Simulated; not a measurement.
# A two-dimensional sheet of SiCCl₂ of the chair type: a line through an energy map

Aim: follow the energy of a two-dimensional sheet of SiCCl₂ of the chair type (4 atoms in the cell) along one coordinate, lattice constant a of the sheet (both vectors scaled alike), with the other held at thickness: height of Cl3 above Cl4, all heights scaled alike = 4.228 Å.

Program: an electronic-structure code. Level of theory: DFT PBE+D3(BJ), scalar-relativistic, plane waves, PAW. These are calculated values, not measurements.

19 further runs of the same task are left out: 19 set aside as unsound or not needed.

### 1 Starting point

Symmetry: P3m1, No. 156, trigonal system. Conventional cell: a = 3.087 Å, b = 3.087 Å, c = 32.000 Å, α = 90.00°, β = 90.00°, γ = 120.00°. C (site symmetry 3m) has 1 Cl at 1.75 Å and 3 Si at 1.86 Å as nearest neighbours. Si (site symmetry 3m) is surrounded by 3 C at 1.86 Å and 1 Cl at 1.95 Å. Around Cl (site symmetry 3m) lie 1 C at 1.75 Å. Around Cl (site symmetry 3m) lie 1 Si at 1.95 Å.

Coordinates:

```
CELL_PARAMETERS angstrom
3.08700 0.00000 0.00000
-1.54350 2.67342 0.00000
0.00000 0.00000 32.00000
ATOMIC_POSITIONS crystal
C 0.33333 0.66667 0.50695
Si 0.66667 0.33333 0.49058
Cl 0.33333 0.66667 0.56169
Cl 0.66667 0.33333 0.42956
```

This is the geometry of the first run shown, built on a cell relaxed beforehand with the same method.

### 2 The scan

Atoms count from 1 in the order of the input.

The lattice constant and the thickness of a sheet are varied, nothing relaxed.

First coordinate, lattice constant a of the sheet (both vectors scaled alike): 7 values from 3.087 to 3.412 Å. Second coordinate, thickness: height of Cl3 above Cl4, all heights scaled alike: 7 values from 4.132 to 4.707 Å.

Nothing else is relaxed. Points are written as (first, second).

### 3 Point (3.087 Å, 4.228 Å)

Along c the cell is not periodic, so the sheet has no images above or below.

Input file input.yaml:

```yaml
crystal:
  lattice:
    - [3.087, 0.0, 0.0]
    - [-1.5435, 2.6734204215, 0.0]
    - [0.0, 0.0, 32.0]
  atoms:
    - { symbol: C, position: [0.3333333333, 0.6666666667, 0.5069464231] }
    - { symbol: Si, position: [0.6666666667, 0.3333333333, 0.4905824186] }
    - { symbol: Cl, position: [0.3333333333, 0.6666666667, 0.561687121] }
    - { symbol: Cl, position: [0.6666666667, 0.3333333333, 0.429562121] }
  periodic: [true, true, false]
basis:
  ecutwfc: 420
kpoints:
  mp_grid: { grid: [9, 9, 1] }
hamiltonian:
  xc: pbe
  dispersion: d3bj
scf:
  occupations: { method: gaussian, width: 0.02 }
output:
  forces: true
  stress: true
  eigenvalues: true
```

On the command line:

```bash
> dft run input.yaml --threads 1 --pin off --max-ram 3072MiB --backend cpu --events-out ev --progress --plain --runs-dir out
```

Standard output:

```text
Warning: RAYON_NUM_THREADS=1 ignored (pool sized by the plan → 1); use --threads N
Engine: dft, x86_64-unknown-linux-gnu
Pseudopotentials: kind: paw
Pseudopotential: C, paw, valence charge 4, recommended cutoff 420 eV (normal), C.paw
Pseudopotential: Si, paw, valence charge 4, recommended cutoff 420 eV (normal), Si.paw
Pseudopotential: Cl, paw, valence charge 7, recommended cutoff 420 eV (normal), Cl.paw
Functional definition: PBE
  parameter kappa = 0.804
  parameter beta = 0.06672455060314922
  exchange = pbe_x(kappa = kappa, mu = beta*pi^2/3)
  correlation = pbe_c(beta = beta)
Crystal: 4 atoms, lattice volume = 264.091 Å³
Basis set: ecut = 420 eV, 5135 PW (Γ), exchange–correlation on 48×48×432 points (8 copies of the dense FFT grid, shifted against one another)
Bands: 15, of which v1, the nominal top of the filled ones, is band 11 counted from 1 (10 counted from 0)
Symmetry: 6 space group operations
Space group: P3m1 (ITA 156), of the structure as read, at distance tolerance 6.4e-5 Å
k-points: 12 of 81 (time reversal used)
Non-local potential: C, projectors of the file, l = 0: 2, l = 1: 2, l = 2: 1
Non-local potential: Si, projectors of the file, l = 0: 2, l = 1: 2, l = 2: 2
Non-local potential: Cl, projectors of the file, l = 0: 2, l = 1: 2, l = 2: 2
PAW form: soft (Blöchl's): semilocal exchange-correlation on the pseudo side does not see the compensation charge
PAW one-centre angular grid: C, 110 points (default); XC on 64 Gauss nodes
PAW one-centre angular grid: Si, 110 points (default); XC on 64 Gauss nodes
PAW one-centre angular grid: Cl, 110 points (default); XC on 64 Gauss nodes
Initial density: superposition of atomic densities (neutral atoms: chi_scale 0, normalization atom), corrected by the library's trained network
Initial wavefunctions: pseudopotential atomic-orbital guess
Functional: x = pbe(κ = 0.804, μ = 0.2195149727645171), c = pbe(β = 0.06672455060314922)
SCF iter   1: F=—  HF=-3047.099535 eV  |F-HF|=—  |Δ(HF+E_count)|=         —  Δρ=2.42e-3  dr2=1.03e-1  ethr=1.77e-3  ⟨swp⟩=14.8  Hψ=2076  notcnv=0
preconditioner: auto → Resta (q_TF=auto, 1.803 Å⁻¹)  ε∞=1.8  [insulator: Δε(μ)=2.356 eV  Ē_g=12.204 eV  σ=0.020 eV  W_gap=1.00  n_scr=18 (ndim 8)  ℏωp=10.7 eV  f_vac=0.748  D(μ)=0.00/eV (n_scr^D=0)  ε∞_Penn≈1.8  vacuum switching on, ρ_ref=1.1e-2 e/Å³]
SCF iter   2: F=—  HF=-3047.092341 eV  |F-HF|=—  |Δ(HF+E_count)|=   7.19e-3  Δρ=2.55e-3  dr2=8.00e-2  ethr=4.70e-4  ⟨swp⟩=4.9  Hψ=504  notcnv=0
SCF iter   3: F=—  HF=-3047.080889 eV  |F-HF|=—  |Δ(HF+E_count)|=   1.15e-2  Δρ=9.97e-4  dr2=2.93e-3  ethr=3.64e-4  ⟨swp⟩=3.7  Hψ=351  notcnv=0
SCF iter   4: F=—  HF=-3047.081306 eV  |F-HF|=—  |Δ(HF+E_count)|=   4.16e-4  Δρ=3.48e-4  dr2=7.78e-4  ethr=1.33e-5  ⟨swp⟩=4.0  Hψ=580  notcnv=0
SCF iter   5: F=—  HF=-3047.081187 eV  |F-HF|=—  |Δ(HF+E_count)|=   1.19e-4  Δρ=1.33e-4  dr2=6.29e-5  ethr=3.53e-6  ⟨swp⟩=2.9  Hψ=353  notcnv=0
SCF iter   6: F=—  HF=-3047.081348 eV  |F-HF|=—  |Δ(HF+E_count)|=   1.62e-4  Δρ=3.50e-5  dr2=9.80e-6  ethr=2.86e-7  ⟨swp⟩=3.5  Hψ=402  notcnv=0
SCF iter   7: F=—  HF=-3047.081348 eV  |F-HF|=—  |Δ(HF+E_count)|=   4.21e-7  Δρ=9.13e-6  dr2=3.27e-7  ethr=4.45e-8  ⟨swp⟩=2.6  Hψ=298  notcnv=0
iter 8 met the thresholds in force, and the SCF goes on: an eigenvalue changes by 10.85 meV, over its tolerance of 10.00 meV (output.eigenvalues, Limitations)
SCF iter   8: F=-3047.081348 eV  HF=-3047.081348 eV  |F-HF|=2.43e-8  |Δ(HF+E_count)|=   1.41e-7  Δρ=2.66e-6  dr2=1.38e-8  ethr=4.55e-10  ⟨swp⟩=12.3  Hψ=1294  notcnv=0
SCF iter   9: F=-3047.081348 eV  HF=-3047.081348 eV  |F-HF|=6.60e-10  |Δ(HF+E_count)|=   2.80e-8  Δρ=5.30e-7  dr2=5.14e-10  ethr=6.26e-11  ⟨swp⟩=5.1  Hψ=850  notcnv=0
SCF 1 converged in 9 iterations: F = -3047.081348 eV  dr2 = 5.14e-10
SCF converged after 9 iterations
an eigenvalue changed by more than its tolerance at an iteration that met the thresholds in force, so the SCF went on 1 time: the last check found none over its tolerance
Free energy (F): -3047.081348 eV
Harris-Foulkes:  -3047.081348 eV  (|F-HF|=6.60e-10)
Internal energy: -3047.081348 eV  (E = F + TS)
E sigma→0 (E₀):  -3047.081348 eV
Fermi energy:    -3.758773 eV
--- Per-component energies (eV) ---
  E_band       = -271.399776
  E_kinetic    = 466.345300
  E_local      = -32170.579787  (includes V_loc(G=0)·N_el)
  E_nonlocal   = 110.602731
  E_hartree    = 15840.767964
  E_xc         = -321.904353
  E_vxc        = -356.282411  (∫ρ·V_xc dr)
  E_paw        = -1930.858909  (= ΣΔE_a)
  E_vpaw       = -3.021323  (= ΣTr[D̂ρ^β])
  E_aug_tail   = 0.000195  (compensation charges beyond the density's cutoff)
  E_ewald      = 14959.402879
  E_disp       = -0.857367  (pairwise vdW)
  E_smearing   = -0.000000  (= −TS)
  E_closure    = 0.000000  (closes the sum)
  Σ components = -3047.081348   (vs F -3047.081348, Δ=0.00e0)
--- Forces (eV/Å), atoms counted from 1 ---
  atom   1  C      0.00000000    -0.00000000    -0.23705307
  atom   2  Si     0.00000000     0.00000000     0.40357426
  atom   3  Cl    -0.00000000     0.00000000     1.93758884
  atom   4  Cl     0.00000000    -0.00000000    -2.10409475
  max |Σ_I F_I| component: 1.53e-5 eV/Å
--- 2D stress c σ (N/m, compression-positive) ---
       11.865686       0.000000       0.000000
        0.000000      11.865686       0.000000
        0.000000       0.000000       0.000000
  P = ½ c Tr σ = 11.8657 N/m
--- Band table (eV; the first three rows and the last of 12) ---
  k-point 0: bands = ["-23.4108", "-22.1229", "-18.3638", "-12.8666", "-9.9530", "-8.3129", "-8.3129", "-6.2895", "-6.2895", "-4.8753", "-4.8753", "-2.6424", "-1.3201 (-1.3201°)", "-0.4462", "0.0705"]
  k-point 1: bands = ["-23.2693", "-22.0055", "-18.2128", "-12.7621", "-9.9584", "-9.1689", "-8.5381", "-6.9023", "-6.4182", "-5.5028", "-5.0052", "-2.3537", "-0.8123 (-0.8124°)", "-0.2566", "0.3084"]
  k-point 2: bands = ["-22.8784", "-21.6873", "-17.7822", "-12.5664", "-10.8514", "-10.0125", "-9.0328", "-8.1101", "-6.8581", "-6.7289", "-5.3113", "-1.9933", "-0.9875 (-0.9875°)", "0.2328", "0.9210"]
  k-point 11: bands = ["-21.6839", "-20.7605", "-15.9571", "-13.9115", "-12.6203", "-11.0055", "-10.4338", "-9.6866", "-8.8191", "-8.0422", "-8.0036", "-0.6783", "-0.2013", "0.9523", "3.0081"]
  ° read free of the cell's end (the report's vacuum.weakly_bound_levels)
```

Wall time 12 s (1 thread of Intel Xeon Platinum 8375C at 2.90GHz (Ice Lake), shared host); peak memory 0.45 GiB.

Read from this run: gap on the mesh 2.23 eV; ionisation potential 4.77 eV (top face), 4.98 eV (bottom face); electron affinity 2.54 eV (top face), 2.75 eV (bottom face).

### 4 Grid point (3.141 Å, 4.228 Å)

input.yaml, as its differences from that of step 3:

```diff
@@ -2,4 +2,4 @@
   lattice:
-    - [3.087, 0.0, 0.0]
-    - [-1.5435, 2.6734204215, 0.0]
+    - [3.141, 0.0, 0.0]
+    - [-1.5705, 2.7201857933, 0.0]
     - [0.0, 0.0, 32.0]
```

On the command line:

```bash
> dft run input.yaml --threads 1 --pin off --max-ram 3072MiB --backend cpu --events-out ev --progress --plain --runs-dir out
```

Standard output:

```text
Warning: RAYON_NUM_THREADS=1 ignored (pool sized by the plan → 1); use --threads N
Engine: dft, x86_64-unknown-linux-gnu
Pseudopotentials: kind: paw
Pseudopotential: C, paw, valence charge 4, recommended cutoff 420 eV (normal), C.paw
Pseudopotential: Si, paw, valence charge 4, recommended cutoff 420 eV (normal), Si.paw
Pseudopotential: Cl, paw, valence charge 7, recommended cutoff 420 eV (normal), Cl.paw
Functional definition: PBE
  parameter kappa = 0.804
  parameter beta = 0.06672455060314922
  exchange = pbe_x(kappa = kappa, mu = beta*pi^2/3)
  correlation = pbe_c(beta = beta)
Crystal: 4 atoms, lattice volume = 273.411 Å³
Basis set: ecut = 420 eV, 5315 PW (Γ), exchange–correlation on 48×48×432 points (8 copies of the dense FFT grid, shifted against one another)
Bands: 15, of which v1, the nominal top of the filled ones, is band 11 counted from 1 (10 counted from 0)
Symmetry: 6 space group operations
Space group: P3m1 (ITA 156), of the structure as read, at distance tolerance 6.5e-5 Å
k-points: 12 of 81 (time reversal used)
Non-local potential: C, projectors of the file, l = 0: 2, l = 1: 2, l = 2: 1
Non-local potential: Si, projectors of the file, l = 0: 2, l = 1: 2, l = 2: 2
Non-local potential: Cl, projectors of the file, l = 0: 2, l = 1: 2, l = 2: 2
PAW form: soft (Blöchl's): semilocal exchange-correlation on the pseudo side does not see the compensation charge
PAW one-centre angular grid: C, 110 points (default); XC on 64 Gauss nodes
PAW one-centre angular grid: Si, 110 points (default); XC on 64 Gauss nodes
PAW one-centre angular grid: Cl, 110 points (default); XC on 64 Gauss nodes
Initial density: superposition of atomic densities (neutral atoms: chi_scale 0, normalization atom), corrected by the library's trained network
Initial wavefunctions: pseudopotential atomic-orbital guess
Functional: x = pbe(κ = 0.804, μ = 0.2195149727645171), c = pbe(β = 0.06672455060314922)
SCF iter   1: F=—  HF=-3047.269718 eV  |F-HF|=—  |Δ(HF+E_count)|=         —  Δρ=2.31e-3  dr2=9.56e-2  ethr=1.77e-3  ⟨swp⟩=14.5  Hψ=2037  notcnv=0
preconditioner: auto → Resta (q_TF=auto, 1.793 Å⁻¹)  ε∞=1.8  [insulator: Δε(μ)=2.411 eV  Ē_g=12.101 eV  σ=0.020 eV  W_gap=1.00  n_scr=18 (ndim 8)  ℏωp=10.5 eV  f_vac=0.748  D(μ)=0.00/eV (n_scr^D=0)  ε∞_Penn≈1.8  vacuum switching on, ρ_ref=1.1e-2 e/Å³]
SCF iter   2: F=—  HF=-3047.262981 eV  |F-HF|=—  |Δ(HF+E_count)|=   6.74e-3  Δρ=2.40e-3  dr2=7.21e-2  ethr=4.35e-4  ⟨swp⟩=4.9  Hψ=498  notcnv=0
SCF iter   3: F=—  HF=-3047.252463 eV  |F-HF|=—  |Δ(HF+E_count)|=   1.05e-2  Δρ=9.33e-4  dr2=2.53e-3  ethr=3.28e-4  ⟨swp⟩=3.0  Hψ=333  notcnv=0
SCF iter   4: F=—  HF=-3047.252893 eV  |F-HF|=—  |Δ(HF+E_count)|=   4.30e-4  Δρ=3.19e-4  dr2=6.80e-4  ethr=1.15e-5  ⟨swp⟩=3.8  Hψ=582  notcnv=0
SCF iter   5: F=—  HF=-3047.252779 eV  |F-HF|=—  |Δ(HF+E_count)|=   1.14e-4  Δρ=1.24e-4  dr2=5.69e-5  ethr=3.09e-6  ⟨swp⟩=2.5  Hψ=324  notcnv=0
SCF iter   6: F=—  HF=-3047.252876 eV  |F-HF|=—  |Δ(HF+E_count)|=   9.69e-5  Δρ=3.68e-5  dr2=1.20e-5  ethr=2.59e-7  ⟨swp⟩=3.1  Hψ=367  notcnv=0
SCF iter   7: F=—  HF=-3047.252875 eV  |F-HF|=—  |Δ(HF+E_count)|=   8.62e-7  Δρ=1.29e-5  dr2=8.97e-7  ethr=5.45e-8  ⟨swp⟩=3.1  Hψ=383  notcnv=0
iter 8 met the thresholds in force, and the SCF goes on: an eigenvalue changes by 13.30 meV, over its tolerance of 10.00 meV (output.eigenvalues, Limitations)
SCF iter   8: F=-3047.252875 eV  HF=-3047.252875 eV  |F-HF|=7.90e-8  |Δ(HF+E_count)|=   1.54e-7  Δρ=3.82e-6  dr2=2.87e-8  ethr=4.55e-10  ⟨swp⟩=9.6  Hψ=1418  notcnv=0
SCF iter   9: F=-3047.252875 eV  HF=-3047.252875 eV  |F-HF|=1.93e-9  |Δ(HF+E_count)|=   8.59e-8  Δρ=4.67e-7  dr2=3.25e-10  ethr=1.31e-10  ⟨swp⟩=5.1  Hψ=858  notcnv=0
SCF 1 converged in 9 iterations: F = -3047.252875 eV  dr2 = 3.25e-10
SCF converged after 9 iterations
an eigenvalue changed by more than its tolerance at an iteration that met the thresholds in force, so the SCF went on 1 time: the last check found none over its tolerance
Free energy (F): -3047.252875 eV
Harris-Foulkes:  -3047.252875 eV  (|F-HF|=1.93e-9)
Internal energy: -3047.252875 eV  (E = F + TS)
E sigma→0 (E₀):  -3047.252875 eV
Fermi energy:    -3.908057 eV
--- Per-component energies (eV) ---
  E_band       = -271.697720
  E_kinetic    = 463.638730
  E_local      = -31105.354637  (includes V_loc(G=0)·N_el)
  E_nonlocal   = 110.044139
  E_hartree    = 15308.943684
  E_xc         = -320.997609
  E_vxc        = -355.081517  (∫ρ·V_xc dr)
  E_paw        = -1930.668768  (= ΣΔE_a)
  E_vpaw       = -2.831575  (= ΣTr[D̂ρ^β])
  E_aug_tail   = 0.000196  (compensation charges beyond the density's cutoff)
  E_ewald      = 14427.969100
  E_disp       = -0.827710  (pairwise vdW)
  E_smearing   = -0.000000  (= −TS)
  E_closure    = 0.000000  (closes the sum)
  Σ components = -3047.252875   (vs F -3047.252875, Δ=0.00e0)
--- Forces (eV/Å), atoms counted from 1 ---
  atom   1  C      0.00000000    -0.00000000    -0.49290075
  atom   2  Si     0.00000000     0.00000000     0.67116063
  atom   3  Cl     0.00000000     0.00000000     1.96415298
  atom   4  Cl    -0.00000000    -0.00000000    -2.14241429
  max |Σ_I F_I| component: 1.44e-6 eV/Å
--- 2D stress c σ (N/m, compression-positive) ---
        7.163688       0.000000       0.000000
        0.000000       7.163688       0.000000
        0.000000       0.000000       0.000000
  P = ½ c Tr σ = 7.1637 N/m
--- Band table (eV; the first three rows and the last of 12) ---
  k-point 0: bands = ["-23.2887", "-22.0762", "-18.1876", "-12.7930", "-9.9388", "-8.4360", "-8.4360", "-6.5582", "-6.5582", "-5.0330", "-5.0330", "-2.6899", "-1.6235 (-1.6235°)", "-0.4678", "0.0749"]
  k-point 1: bands = ["-23.1593", "-21.9712", "-18.0449", "-12.7027", "-9.9568", "-9.2522", "-8.6488", "-7.1065", "-6.6725", "-5.6261", "-5.1558", "-2.3439", "-1.1629 (-1.1629°)", "-0.2963", "0.2754"]
  k-point 2: bands = ["-22.8039", "-21.6883", "-17.6373", "-12.5547", "-10.8398", "-10.0373", "-9.1180", "-8.1921", "-6.9516", "-6.8981", "-5.4435", "-2.0330", "-1.1649", "0.1611", "0.8708"]
  k-point 11: bands = ["-21.7413", "-20.8834", "-15.9075", "-13.8892", "-12.4792", "-10.9926", "-10.4911", "-9.6504", "-8.8066", "-7.9747", "-7.9636", "-0.6902", "-0.1936", "0.8527", "2.5038"]
  ° read free of the cell's end (the report's vacuum.weakly_bound_levels)
```

It took 12 s on 1 thread of Intel Xeon Platinum 8375C at 2.90GHz (Ice Lake), shared host; peak memory 0.43 GiB.

From the log: gap on the mesh 2.25 eV; ionisation potential 4.96 eV (top face), 5.11 eV (bottom face); electron affinity 2.71 eV (top face), 2.86 eV (bottom face).

### 5 The run at (3.195 Å, 4.228 Å)

input.yaml, as its differences from that of step 4:

```diff
@@ -2,4 +2,4 @@
   lattice:
-    - [3.141, 0.0, 0.0]
-    - [-1.5705, 2.7201857933, 0.0]
+    - [3.195, 0.0, 0.0]
+    - [-1.5975, 2.7669511651, 0.0]
     - [0.0, 0.0, 32.0]
```

On the command line:

```bash
> dft run input.yaml --threads 1 --pin off --max-ram 3072MiB --backend cpu --events-out ev --progress --plain --runs-dir out
```

Standard output:

```text
[... 36 lines left out ...]
SCF 1 converged in 8 iterations: F = -3047.347997 eV  dr2 = 3.63e-8
SCF converged after 8 iterations
Free energy (F): -3047.347997 eV
Harris-Foulkes:  -3047.347997 eV  (|F-HF|=3.70e-8)
Internal energy: -3047.347997 eV  (E = F + TS)
E sigma→0 (E₀):  -3047.347997 eV
Fermi energy:    -4.050188 eV
--- Per-component energies (eV) ---
  E_band       = -271.890374
  E_kinetic    = 461.147511
  E_local      = -30094.647354  (includes V_loc(G=0)·N_el)
  E_nonlocal   = 109.562346
  E_hartree    = 14804.332967
  E_xc         = -320.153322
  E_vxc        = -353.960510  (∫ρ·V_xc dr)
  E_paw        = -1930.491497  (= ΣΔE_a)
  E_vpaw       = -2.653495  (= ΣTr[D̂ρ^β])
  E_aug_tail   = 0.000196  (compensation charges beyond the density's cutoff)
  E_ewald      = 13923.700447
  E_disp       = -0.799293  (pairwise vdW)
  E_smearing   = -0.000000  (= −TS)
  E_closure    = 0.000000  (closes the sum)
  Σ components = -3047.347997   (vs F -3047.347997, Δ=0.00e0)
--- Forces (eV/Å), atoms counted from 1 ---
  atom   1  C     -0.00000000    -0.00000000    -0.68913016
  atom   2  Si     0.00000000     0.00000000     0.88624029
  atom   3  Cl     0.00000000     0.00000000     1.97917318
  atom   4  Cl    -0.00000000    -0.00000000    -2.17640965
  max |Σ_I F_I| component: 1.26e-4 eV/Å
--- 2D stress c σ (N/m, compression-positive) ---
        3.254730       0.000000       0.000000
        0.000000       3.254730       0.000000
        0.000000       0.000000       0.000000
  P = ½ c Tr σ = 3.2547 N/m
--- Band table (eV; the first three rows and the last of 12) ---
  k-point 0: bands = ["-23.1751", "-22.0374", "-18.0153", "-12.7282", "-9.9276", "-8.5468", "-8.5468", "-6.8033", "-6.8033", "-5.1689", "-5.1689", "-2.8350", "-1.8219 (-1.8219°)", "-0.4893", "0.0775"]
  k-point 1: bands = ["-23.0569", "-21.9438", "-17.8801", "-12.6515", "-9.9570", "-9.3229", "-8.7474", "-7.2923", "-6.9047", "-5.7333", "-5.2854", "-2.3931", "-1.4544 (-1.4543°)", "-0.3399", "0.1829"]
  k-point 2: bands = ["-22.7345", "-21.6931", "-17.4936", "-12.5477", "-10.8204", "-10.0591", "-9.1918", "-8.2654", "-7.1552", "-6.9297", "-5.5570", "-2.1256", "-1.2887", "0.0878", "0.7781"]
  k-point 11: bands = ["-21.7892", "-20.9951", "-15.8538", "-13.8629", "-12.3401", "-10.9745", "-10.5403", "-9.6169", "-8.7954", "-7.9446", "-7.8866", "-0.6984", "-0.1894", "0.7604", "2.0172"]
  ° read free of the cell's end (the report's vacuum.weakly_bound_levels)
```

Wall time 8 s (1 thread of Intel Xeon Platinum 8375C at 2.90GHz (Ice Lake), shared host); peak memory 0.46 GiB.

Read from this run: gap on the mesh 2.24 eV; ionisation potential 5.13 eV (top face), 5.21 eV (bottom face); electron affinity 2.89 eV (top face), 2.98 eV (bottom face).

### 6 The run at (3.250 Å, 4.228 Å)

input.yaml, as its differences from that of step 5:

```diff
@@ -2,4 +2,4 @@
   lattice:
-    - [3.195, 0.0, 0.0]
-    - [-1.5975, 2.7669511651, 0.0]
+    - [3.25, 0.0, 0.0]
+    - [-1.625, 2.8145825623, 0.0]
     - [0.0, 0.0, 32.0]
```

On the command line:

```bash
> dft run input.yaml --threads 1 --pin off --max-ram 3072MiB --backend cpu --events-out ev --progress --plain --runs-dir out
```

Standard output:

```text
[... 36 lines left out ...]
SCF 1 converged in 8 iterations: F = -3047.377811 eV  dr2 = 4.92e-8
SCF converged after 8 iterations
Free energy (F): -3047.377811 eV
Harris-Foulkes:  -3047.377811 eV  (|F-HF|=3.14e-8)
Internal energy: -3047.377811 eV  (E = F + TS)
E sigma→0 (E₀):  -3047.377811 eV
Fermi energy:    -4.183248 eV
--- Per-component energies (eV) ---
  E_band       = -271.973135
  E_kinetic    = 458.812249
  E_local      = -29117.516070  (includes V_loc(G=0)·N_el)
  E_nonlocal   = 109.144499
  E_hartree    = 14316.475316
  E_xc         = -319.353622
  E_vxc        = -352.895803  (∫ρ·V_xc dr)
  E_paw        = -1930.322581  (= ΣΔE_a)
  E_vpaw       = -2.482455  (= ΣTr[D̂ρ^β])
  E_aug_tail   = 0.000193  (compensation charges beyond the density's cutoff)
  E_ewald      = 13436.153735
  E_disp       = -0.771531  (pairwise vdW)
  E_smearing   = -0.000000  (= −TS)
  E_closure    = -0.000000  (closes the sum)
  Σ components = -3047.377811   (vs F -3047.377811, Δ=0.00e0)
--- Forces (eV/Å), atoms counted from 1 ---
  atom   1  C     -0.00000000     0.00000000    -0.83517550
  atom   2  Si     0.00000000    -0.00000000     1.05902937
  atom   3  Cl    -0.00000000     0.00000000     1.98311208
  atom   4  Cl     0.00000000     0.00000000    -2.20704354
  max |Σ_I F_I| component: 7.76e-5 eV/Å
--- 2D stress c σ (N/m, compression-positive) ---
       -0.024843       0.000000       0.000000
        0.000000      -0.024843       0.000000
        0.000000       0.000000       0.000000
  P = ½ c Tr σ = -0.0248 N/m
--- Band table (eV; the first three rows and the last of 12) ---
  k-point 0: bands = ["-23.0669", "-22.0041", "-17.8429", "-12.6699", "-9.9178", "-8.6468", "-8.6468", "-7.0297", "-7.0297", "-5.2866", "-5.2866", "-3.0800", "-1.9150 (-1.9150°)", "-0.5140", "0.0917"]
  k-point 1: bands = ["-22.9595", "-21.9211", "-17.7148", "-12.6066", "-9.9575", "-9.3827", "-8.8357", "-7.4634", "-7.1195", "-5.8275", "-5.3976", "-2.5394", "-1.6457 (-1.6457°)", "-0.3963", "0.0050"]
  k-point 2: bands = ["-22.6681", "-21.7001", "-17.3479", "-12.5437", "-10.7931", "-10.0771", "-9.2555", "-8.3313", "-7.3437", "-6.9540", "-5.6547", "-2.2741", "-1.3589", "0.0067", "0.5949"]
  k-point 11: bands = ["-21.8287", "-21.0974", "-15.7951", "-13.8316", "-12.2000", "-10.9506", "-10.5814", "-9.5843", "-8.7845", "-7.9128", "-7.8090", "-0.7033", "-0.1881", "0.6738", "1.5439"]
  ° read free of the cell's end (the report's vacuum.weakly_bound_levels)
```

Wall time 7 s (1 thread of Intel Xeon Platinum 8375C at 2.90GHz (Ice Lake), shared host); peak memory 0.47 GiB.

Read from this run: gap on the mesh 2.21 eV; ionisation potential 5.27 eV (top face), 5.30 eV (bottom face); electron affinity 3.07 eV (top face), 3.09 eV (bottom face).

(Continued in part 2 of 2.)
